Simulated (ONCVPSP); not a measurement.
**Tungsten: generating and testing an ONCV potential**

Do these settings give a usable potential? It is generated, then checked for transferability, scattering, ghosts and hardness.

The numbers are computed with ONCVPSP 4.0.1.1 (patched build) (PBEsol, scalar-relativistic, spin-unpolarised reference atom).

## Step 1: Starting point

Typed settings, in words:

- element: tungsten (W, Z = 74)
- type: optimised norm-conserving Vanderbilt (ONCV)
- frozen core: [Kr] 4d10
- valence charge: 28
- reference configuration: 4f14 5s2 5p6 5d4 6s1 (charge +1)
- partial waves: 5s+6s: rc 1.80 bohr, ncon 4, nbas 8, qcut 5.6 1/bohr, 3 projectors, debl 3.9 Ha; 5p: rc 1.50 bohr, ncon 4, nbas 7, qcut 7.7 1/bohr, 2 projectors, debl 1.2 Ha; 5d: rc 1.70 bohr, ncon 4, nbas 7, qcut 5.7 1/bohr, 1 projector; 4f: rc 1.10 bohr, ncon 4, nbas 9, qcut 12.6 1/bohr, 2 projectors, debl 2.2 Ha
- local potential: polynomial inside 1.00 bohr (lpopt 5, dvloc0 -1 Ha)
- core correction: Teter function, fcfact 4, rcfact 1.15

The nodes and maxima of the atom's own shells, from an earlier all-electron run, set the scale for the radii.

All-electron outer shells of the reference configuration (PBEsol, scalar-relativistic, ld1.x):

```tsv
shell	level (eV)	outermost node (bohr)	outermost maximum (bohr)
4d	-245.77	0.22	0.45
5s	-86.62	0.53	0.96
5p	-50.75	0.57	1.09
4f	-40.74	–	0.43
6s	-12.22	1.28	2.58
5d	-11.77	0.63	1.49
6p	-6.78	1.52	3.31
```

## Step 2: Generating the potential

File W.dat:

```
# ATOM AND REFERENCE CONFIGURATION
# atsym  z   nc   nv     iexc    psfile
  W 74.00    9    5  -116133      upf
#
#   n    l    f
    1    0    2.00
    2    0    2.00
    2    1    6.00
    3    0    2.00
    3    1    6.00
    3    2   10.00
    4    0    2.00
    4    1    6.00
    4    2   10.00
    4    3   14.00
    5    0    2.00
    5    1    6.00
    5    2    4.00
    6    0    1.00
#
# PSEUDOPOTENTIAL AND OPTIMIZATION
# lmax
    3
#
#   l,   rc,      ep,       ncon, nbas, qcut
    0    1.80    0.00    4    8    5.60
    1    1.50    0.00    4    7    7.70
    2    1.70    0.00    4    7    5.70
    3    1.10    0.00    4    9   12.60
#
# LOCAL POTENTIAL
# lloc, lpopt,  rc(5),   dvloc0
    4    5    1.00   -1.00
#
# VANDERBILT-KLEINMAN-BYLANDER PROJECTORs
# l, nproj, debl
    0    3    3.90
    1    2    1.20
    2    1    1.20
    3    2    2.20
#
# MODEL CORE CHARGE
# icmod, fcfact, rcfact
    3    4.00    1.15
#
# LOG DERIVATIVE ANALYSIS
# epsh1, epsh2, depsh
   -5.00    5.00    0.04
#
# OUTPUT GRID
# rlmax, drl
    6.00    0.01
#
# TEST CONFIGURATIONS
# ncnf
    4
# nvcnf
#   n    l    f
    5
    4    3   14.00
    5    0    2.00
    5    1    6.00
    5    2    4.00
    6    0    2.00
#
    5
    4    3   14.00
    5    0    2.00
    5    1    6.00
    5    2    4.00
    6    0    0.00
#
    5
    4    3   14.00
    5    0    2.00
    5    1    6.00
    5    2    3.00
    6    0    0.00
#
    5
    4    3   14.00
    5    0    2.00
    5    1    6.00
    5    2    4.50
    6    0    1.50
#
```

Run with:

```sh
oncvpsp.x < W.dat > W.out
```

What the program wrote to W.out (without the consistency checks and plot data):

```text
ONCVPSP  (Optimized Norm-Conservinng Vanderbilt PSeudopotential)
scalar-relativistic version 4.0.1.1, modified

#   n    l    f        energy (Ha)
    1    0    2.00    -2.5533479E+03
    2    0    2.00    -4.4093914E+02
    2    1    6.00    -3.8567166E+02
    3    0    2.00    -1.0175520E+02
    3    1    6.00    -8.5391984E+01
    3    2   10.00    -6.6571872E+01
    4    0    2.00    -2.1198864E+01
    4    1    6.00    -1.5831508E+01
    4    2   10.00    -9.0319380E+00
    4    3   14.00    -1.4972206E+00
    5    0    2.00    -3.1831035E+00
    5    1    6.00    -1.8651154E+00
    5    2    4.00    -4.3272265E-01
    6    0    1.00    -4.4926419E-01

Reference configufation results
  iterations    30
  all-electron total energy (Ha)   -1.61374388D+04

Begin loop to  construct optimized pseudo wave functions
and semi-local pseudopoentials for all angular momenta

   Wellstate for l =  0  n =  8
     eigenvalue =   3.4507
     asymptotic potential =   3.9507
     half-point radius =  3.2082

Calculating optimized projector #   1

 for l=   0

    Fraction of norm inside rc  0.966071
    Optimizing pswf for qcut=   5.61 a_B^-1,  ecut=  15.74 Ha
    Residual kinetic energy error=  1.19D-04 Ha

    Energy error per electron        Cutoff
         Ha          eV             Ha
         0.01000     0.27211        5.81
         0.00100     0.02721       12.49
         0.00010     0.00272       17.47
         0.00001     0.00027       53.15

Calculating optimized projector #   2

 for l=   0

    Fraction of norm inside rc  0.093166
    Optimizing pswf for qcut=   5.61 a_B^-1,  ecut=  15.74 Ha
    Residual kinetic energy error=  2.02D-04 Ha

    Energy error per electron        Cutoff
         Ha          eV             Ha
         0.01000     0.27211        4.80
         0.00100     0.02721       12.83
         0.00010     0.00272       20.74
         0.00001     0.00027       63.14

Calculating optimized projector #   3

 for l=   0

    Fraction of norm inside rc  0.096254
    Optimizing pswf for qcut=   5.61 a_B^-1,  ecut=  15.74 Ha
    Residual kinetic energy error=  2.00D-03 Ha

    Energy error per electron        Cutoff
         Ha          eV             Ha
         0.01000     0.27211       12.73
         0.00100     0.02721       17.41
         0.00010     0.00272       44.58
         0.00001     0.00027       78.45

WARNING wellstate: negative energy specified for n= 6 l=  1
WARNING scattering state with energy  0.25000000
WARNING will be used for the first projector

   Wellstate for l =  1  n =  7
     eigenvalue =   0.2500
     asymptotic potential =   0.7500
     half-point radius =  6.8047

Calculating optimized projector #   1

 for l=   1

    Fraction of norm inside rc  0.751076
    Optimizing pswf for qcut=   7.70 a_B^-1,  ecut=  29.66 Ha
    Residual kinetic energy error=  9.60D-05 Ha

    Energy error per electron        Cutoff
         Ha          eV             Ha
         0.01000     0.27211       17.81
         0.00100     0.02721       24.46
         0.00010     0.00272       30.37
         0.00001     0.00027       63.98

Calculating optimized projector #   2

 for l=   1

    Fraction of norm inside rc  0.031289
    Optimizing pswf for qcut=   7.70 a_B^-1,  ecut=  29.66 Ha
    Residual kinetic energy error=  2.73D-05 Ha

    Energy error per electron        Cutoff
         Ha          eV             Ha
         0.01000     0.27211        7.02
         0.00100     0.02721       20.16
         0.00010     0.00272       26.64
         0.00001     0.00027       37.72

Calculating optimized projector #   1

 for l=   2

    Fraction of norm inside rc  0.442784
    Optimizing pswf for qcut=   5.71 a_B^-1,  ecut=  16.30 Ha
    Residual kinetic energy error=  1.87D-04 Ha

    Energy error per electron        Cutoff
         Ha          eV             Ha
         0.01000     0.27211       10.72
         0.00100     0.02721       14.08
         0.00010     0.00272       17.44
         0.00001     0.00027       40.68

   Wellstate for l =  3  n =  5
     eigenvalue =   0.7028
     asymptotic potential =   1.2028
     half-point radius =  3.3006

Calculating optimized projector #   1

 for l=   3

    Fraction of norm inside rc  0.930153
    Optimizing pswf for qcut=  12.61 a_B^-1,  ecut=  79.48 Ha
    Residual kinetic energy error=  6.80D-03 Ha

    Energy error per electron        Cutoff
         Ha          eV             Ha
         0.01000     0.27211       77.17
         0.00100     0.02721      251.96
         0.00010     0.00272      305.52
         0.00001     0.00027      463.69

Calculating optimized projector #   2

 for l=   3

    Fraction of norm inside rc  0.023329
    Optimizing pswf for qcut=  12.61 a_B^-1,  ecut=  79.48 Ha
    Residual kinetic energy error=  1.20D-03 Ha

    Energy error per electron        Cutoff
         Ha          eV             Ha
         0.01000     0.27211       67.20
         0.00100     0.02721       80.85
         0.00010     0.00272      169.66
         0.00001     0.00027      331.30

Construct Vanderbilt / Kleinmman-Bylander projectors

B matrix Hermiticity error, ll=   0
   1   2    3.9837E-04
   1   3    9.1615E-04
   2   3   -2.3543E-04

  Orthonormal projector coefficients  2.1538E+01  5.8188E+00  1.1032E+00

B matrix Hermiticity error, ll=   1
   1   2   -2.0045E-04

  Orthonormal projector coefficients  1.4617E+01  1.9268E+00

B matrix Hermiticity error, ll=   3
   1   2    4.1245E-04

  Orthonormal projector coefficients -2.1490E+01 -1.0029E+01

Model core correction analysis
  based on d2Exc/dn_idn_j

d2excae - all-electron derivatives

   -2.496746D-02   -1.150001D-02   -8.132431D-03   -2.955969D-03
   -1.051060D-03
   -1.149986D-02   -2.763587D-02   -2.415948D-02   -1.112933D-02
   -1.992853D-03
   -8.132340D-03   -2.415950D-02   -2.424883D-02   -1.492687D-02
   -3.352925D-03
   -2.955942D-03   -1.112935D-02   -1.492679D-02   -1.961689D-02
   -1.605244D-02
   -1.051030D-03   -1.992693D-03   -3.352224D-03   -1.604700D-02
   -3.220363D-02

d2excps - pseudofunction derivatives with no core correction

   -4.237855D-02   -2.159314D-02   -1.187760D-02   -3.549818D-03
   -1.958580D-03
   -2.159305D-02   -2.644602D-02   -2.186664D-02   -1.059014D-02
   -2.171078D-03
   -1.187757D-02   -2.186642D-02   -2.486823D-02   -1.542759D-02
   -3.157506D-03
   -3.549806D-03   -1.059010D-02   -1.542752D-02   -1.981651D-02
   -1.602169D-02
   -1.958573D-03   -2.170387D-03   -3.156801D-03   -1.601625D-02
   -3.222796D-02

rms 2nd derivative error    4.694147E-03

rmatch, rhocmatch    0.5729  102.1093

Teter function model core charge with specified parameters

d2excps - pseudofunction derivatives with core correction

   -3.596550D-02   -1.867120D-02   -1.129042D-02   -3.476384D-03
   -1.626348D-03
   -1.867124D-02   -2.231069D-02   -2.153668D-02   -1.056054D-02
   -1.674988D-03
   -1.129037D-02   -2.153653D-02   -2.481964D-02   -1.542307D-02
   -3.118994D-03
   -3.476371D-03   -1.056050D-02   -1.542300D-02   -1.981625D-02
   -1.601824D-02
   -1.626331D-03   -1.674813D-03   -3.118289D-03   -1.601280D-02
   -3.216847D-02

rms 2nd derivative error    3.399400E-03

Pseudoatom total energy -349.911982

Diagnostic tests using Vanderbilt-Kleinman-Bylander pseudopotentials
  1 or more projectors used as specified by nproj input data

   l    rcore       rmatch      e in        delta e   norm test  slope test

   0   1.8068413   1.8617009  -3.1831035   0.0000025   1.0002284   1.0002141
   0   1.8068413   1.8617009  -0.4492642   0.0000035   1.0000395   1.0000336
   0   1.8068413   1.8617009   3.4507358   0.0000082   1.0005196   1.0005196

   1   1.5010066   1.5465804  -1.8651154  -0.0000114   1.0001536   1.0001736
   1   1.5010066   1.5465804   0.2500000   0.0000090   1.0004400   1.0004400

   2   1.7019242   1.7535983  -0.4327227   0.0000023   1.0000032   1.0000088

   3   1.1063323   1.1399229  -1.4972206  -0.0000108   1.0005073   1.0005321
   3   1.1063323   1.1399229   0.7027794   0.0000885   1.0006635   1.0006635

 Testing for bound ghosts
   n   l    E NL Schr. Eq   E Basis Diag.   E Cutoff

   1   0       -3.183101       -3.183100    107.61
   2   0       -0.449261       -0.426197    107.61

   2   1       -1.865127       -1.865049     98.87

   3   2       -0.432720       -0.426436     63.29

   4   3       -1.497231       -1.497010    404.14

 Testing for highly-localized positive-energy ghosts
       l    <radius>/rc     E Basis Diag.   E Cutoff

       0        0.180884        4.607958    107.61  WARNING - GHOST(+)

       1        0.936577        8.484388     98.87  WARNING - GHOST(+)

Test configuration 0

   n   l     f        eae           eps        diff
   1   0  2.0000-2553.34794314
   2   0  2.0000 -440.93914128
   2   1  6.0000 -385.67166444
   3   0  2.0000 -101.75520246
   3   1  6.0000  -85.39198435
   3   2 10.0000  -66.57187193
   4   0  2.0000  -21.19886373
   4   1  6.0000  -15.83150839
   4   2 10.0000   -9.03193799
   4   3 14.0000   -1.49722056   -1.49723139   -1.08D-05
   5   0  2.0000   -3.18310347   -3.18310098    2.49D-06
   5   1  6.0000   -1.86511545   -1.86512689   -1.14D-05
   5   2  4.0000   -0.43272265   -0.43272036    2.29D-06
   6   0  1.0000   -0.44926419   -0.44926067    3.52D-06

    Total energies and differences
      AE_ref= -1.61374388D+04  AE_tst= -1.61374388D+04  dif=  0.00D+00
      PS_ref= -3.49911982D+02  PS_tst= -3.49911982D+02  dif=  7.42D-11
      PSP excitation error= -7.42D-11

Test configuration 1

   n   l     f        eae           eps        diff
   1   0  2.0000-2553.07035594
   2   0  2.0000 -440.66351666
   2   1  6.0000 -385.39597653
   3   0  2.0000 -101.47934596
   3   1  6.0000  -85.11612531
   3   2 10.0000  -66.29615277
   4   0  2.0000  -20.92291347
   4   1  6.0000  -15.55559620
   4   2 10.0000   -8.75614341
   4   3 14.0000   -1.22148396   -1.21943008    2.05D-03
   5   0  2.0000   -2.90716324   -2.90593393    1.23D-03
   5   1  6.0000   -1.58836548   -1.58832528    4.02D-05
   5   2  4.0000   -0.16581476   -0.16595836   -1.44D-04
   6   0  2.0000   -0.21116774   -0.21105513    1.13D-04

    Total energies and differences
      AE_ref= -1.61374388D+04  AE_tst= -1.61377668D+04  dif= -3.28D-01
      PS_ref= -3.49911982D+02  PS_tst= -3.50240022D+02  dif= -3.28D-01
      PSP excitation error=  4.91D-05

Test configuration 2

   n   l     f        eae           eps        diff
   1   0  2.0000-2553.66649533
   2   0  2.0000 -441.25502651
   2   1  6.0000 -385.98764635
   3   0  2.0000 -102.07105197
   3   1  6.0000  -85.70783942
   3   2 10.0000  -66.88758844
   4   0  2.0000  -21.51478328
   4   1  6.0000  -16.14738693
   4   2 10.0000   -9.34766730
   4   3 14.0000   -1.81273455   -1.81560997   -2.88D-03
   5   0  2.0000   -3.49822522   -3.49993266   -1.71D-03
   5   1  6.0000   -2.18009576   -2.18020867   -1.13D-04
   5   2  4.0000   -0.73153378   -0.73136534    1.68D-04

    Total energies and differences
      AE_ref= -1.61374388D+04  AE_tst= -1.61368620D+04  dif=  5.77D-01
      PS_ref= -3.49911982D+02  PS_tst= -3.49334863D+02  dif=  5.77D-01
      PSP excitation error= -3.03D-04

Test configuration 3

   n   l     f        eae           eps        diff
   1   0  2.0000-2554.14547189
   2   0  2.0000 -441.73581514
   2   1  6.0000 -386.46845971
   3   0  2.0000 -102.54892266
   3   1  6.0000  -86.18572487
   3   2 10.0000  -67.36599867
   4   0  2.0000  -21.99217960
   4   1  6.0000  -16.62490486
   4   2 10.0000   -9.82536995
   4   3 14.0000   -2.28938282   -2.29017791   -7.95D-04
   5   0  2.0000   -3.96917981   -3.96946218   -2.82D-04
   5   1  6.0000   -2.64079112   -2.64041980    3.71D-04
   5   2  3.0000   -1.14391087   -1.14367012    2.41D-04

    Total energies and differences
      AE_ref= -1.61374388D+04  AE_tst= -1.61359284D+04  dif=  1.51D+00
      PS_ref= -3.49911982D+02  PS_tst= -3.48401346D+02  dif=  1.51D+00
      PSP excitation error= -2.27D-04

Test configuration 4

   n   l     f        eae           eps        diff
   1   0  2.0000-2553.03364814
   2   0  2.0000 -440.62499979
   2   1  6.0000 -385.35751539
   3   0  2.0000 -101.44133228
   3   1  6.0000  -85.07811236
   3   2 10.0000  -66.25796745
   4   0  2.0000  -20.88491632
   4   1  6.0000  -15.51753619
   4   2 10.0000   -8.71794348
   4   3 14.0000   -1.18334646   -1.18312371    2.23D-04
   5   0  2.0000   -2.86975995   -2.86974856    1.14D-05
   5   1  6.0000   -1.55359496   -1.55368901   -9.40D-05
   5   2  4.5000   -0.14307120   -0.14311024   -3.90D-05
   6   0  1.5000   -0.20016132   -0.20014671    1.46D-05

    Total energies and differences
      AE_ref= -1.61374388D+04  AE_tst= -1.61377412D+04  dif= -3.02D-01
      PS_ref= -3.49911982D+02  PS_tst= -3.50214427D+02  dif= -3.02D-01
      PSP excitation error=  4.98D-05
```

Run time: 8.8 s. Hardware: 1 thread of Neoverse-N1, shared host.

The projector energies used in the p channel were -1.865, 0.250 Ha; the program set a typed value aside.

Partial waves on a coarse radial grid (AE all-electron, PS pseudo):

```tsv
r (bohr)	4f AE	4f PS
0.090	0.1304	0.0045
0.180	0.6006	0.0619
0.270	1.0382	0.2524
0.360	1.2617	0.6048
0.450	1.3002	1.0405
0.540	1.2312	1.3900
0.630	1.1136	1.5151
0.720	0.9812	1.4016
0.810	0.8511	1.1324
0.900	0.7312	0.8400
0.990	0.6245	0.6396
1.080	0.5313	0.5311
1.170	0.4509	0.4507
1.260	0.3822	0.3820
1.350	0.3237	0.3235
1.440	0.2740	0.2739
1.530	0.2320	0.2319
1.620	0.1966	0.1965
1.710	0.1665	0.1665
1.800	0.1412	0.1412
1.890	0.1199	0.1198
1.980	0.1018	0.1017
2.070	0.0865	0.0865
2.160	0.0736	0.0735
2.250	0.0626	0.0626
2.340	0.0533	0.0533
```

Densities times 4π (e/bohr³); a dash where the program caps the true core:

```tsv
r (bohr)	pseudo valence	true core	model core
0.090	5.672	–	385
0.270	18.46	–	238
0.450	82.45	242.6	86.58
0.630	90.31	62.77	16.15
0.810	37.58	11.6	1.02
0.990	15.2	1.979	9.521e-05
1.170	9.243	0.3372	0.005113
1.350	5.545	0.05846	8.915e-05
1.530	3.234	0.01038	0.0001904
1.710	1.904	0.001872	2.205e-05
1.890	1.161	0.0003449	1.283e-05
2.070	0.7405	6.446e-05	0
2.250	0.4932	1.22e-05	0
```

## Step 3: The configuration tests of the same run

Energies count from the reference configuration 4f14 5s2 5p6 5d4 6s1; the error is all-electron less pseudo.

| valence configuration | charge | ΔE all-electron (eV) | error AE − PS (meV) |
| --- | --- | --- | --- |
| 4f14 5s2 5p6 5d4 6s2 | 0 | -8.925 | +1.3 |
| 4f14 5s2 5p6 5d4 6s0 | +2 | 15.696 | -8.2 |
| 4f14 5s2 5p6 5d3 6s0 | +3 | 41.100 | -6.2 |
| 4f14 5s2 5p6 5d4.5 6s1.5 | 0 | -8.229 | +1.4 |

## Step 4: Logarithmic derivatives

Taken from the files of the generation run. The phase is arctan(r·R′/R) of the radial function R, unwrapped, with energies in Ha. A pole is an energy at which the radial function vanishes at the test radius. The pseudo phase is shifted by a multiple of π to meet the all-electron one at the reference energy. Levels narrower than the energy grid can be missing from the poles. The last column is the largest difference on the grid between −0.5 and +0.5 Ha.

| channel | radius (bohr) | reference (Ha) | poles AE | poles PS | window around the reference with phases within 0.05 rad (Ha) | largest difference near zero (rad) |
| --- | --- | --- | --- | --- | --- | --- |
| s | 1.83 | -0.45 | -2.90, 4.90 | -2.90, 4.60, 4.92 | below 4.6 | 0.000 |
| p | 1.52 | -1.87 | -0.23 | -0.23 | below 4.2 | 0.000 |
| d | 1.72 | -0.43 | 1.40 | 1.32 | below 2.4 | 0.002 |
| f | 1.12 | -1.50 | -0.90 | -0.90 | the whole range | 0.000 |

Phases (rad) along the scan:

```tsv
E (Ha)	d AE	d PS	p AE	p PS
-4.96	1.316	1.315	1.143	1.143
-4.48	1.294	1.293	1.062	1.062
-4.00	1.267	1.265	0.928	0.928
-3.52	1.230	1.229	0.673	0.672
-3.04	1.179	1.177	0.136	0.136
-2.56	1.102	1.099	-0.620	-0.620
-2.08	0.970	0.966	-1.086	-1.086
-1.60	0.706	0.701	-1.311	-1.311
-1.12	0.104	0.099	-1.436	-1.436
-0.64	-0.721	-0.722	-1.518	-1.518
-0.16	-1.162	-1.162	-1.578	-1.578
0.32	-1.363	-1.366	-1.628	-1.628
0.80	-1.477	-1.483	-1.674	-1.674
1.28	-1.554	-1.565	-1.720	-1.720
1.76	-1.616	-1.635	-1.770	-1.770
2.24	-1.674	-1.710	-1.830	-1.831
2.72	-1.736	-1.809	-1.910	-1.912
3.20	-1.814	-1.994	-2.026	-2.031
3.68	-1.931	-2.547	-2.220	-2.234
4.16	-2.145	-3.849	-2.578	-2.621
4.64	-2.642	-4.349	-3.186	-3.277
```

## Step 5: Plane-wave cutoff and ghosts

Read off the output, the cutoffs (Ha) at which the residual kinetic energy of the hardest occupied pseudo-wave falls to 1 and 0.1 mHa per electron: 252 Ha and 306 Ha.

The program's own ghost test: no bound ghost flagged; GHOST(+) flagged for s at 125.4 eV, p at 230.9 eV.

Cutoff (Ha) at which the first wave of each channel reaches a given error (Ha per electron):

```tsv
error	s	p	d	f
1.0e-02	5.8	17.8	10.7	77.2
3.2e-03	10.5	21.6	12.5	110.9
1.0e-03	12.5	24.5	14.1	252.0
3.2e-04	14.1	26.9	15.8	282.2
1.0e-04	17.5	30.4	17.4	305.5
3.2e-05	43.6	53.0	25.4	372.7
1.0e-05	53.1	64.0	40.7	463.7
```

## Step 6: Summary of results

| quantity | value |
| --- | --- |
| cutoffs for 1 and 0.1 mHa per electron, occupied waves | 252 Ha and 306 Ha |
| bound ghosts | none found |
| GHOST(+) flags | s at 125 eV, p at 231 eV |
| largest test error (AE − PS) | -8.2 meV, for 4f14 5s2 5p6 5d4 6s0 |
| largest phase difference near zero energy, channels read | 0.002 rad |
| rms error of d²Exc/dn², without and with the model core | 4.69 and 3.40 mHa |
| projector energies reset by the program | p: -1.865, 0.250 Ha |

**Reading.** By total energies transferability is good: the largest error is 8.2 meV on 15.7 eV, for 4f14 5s2 5p6 5d4 6s0. The potential is very hard: the looser tolerance needs 252 Ha. The 4f wave sets it; 5p needs 24 Ha. It is free of bound ghosts as far as tested. Near zero energy the phases of the channels with partial waves agree within 0.002 rad. The program also flags highly localised states, GHOST(+) (s, p). These are tests on the free atom; a crystal test is still owed.
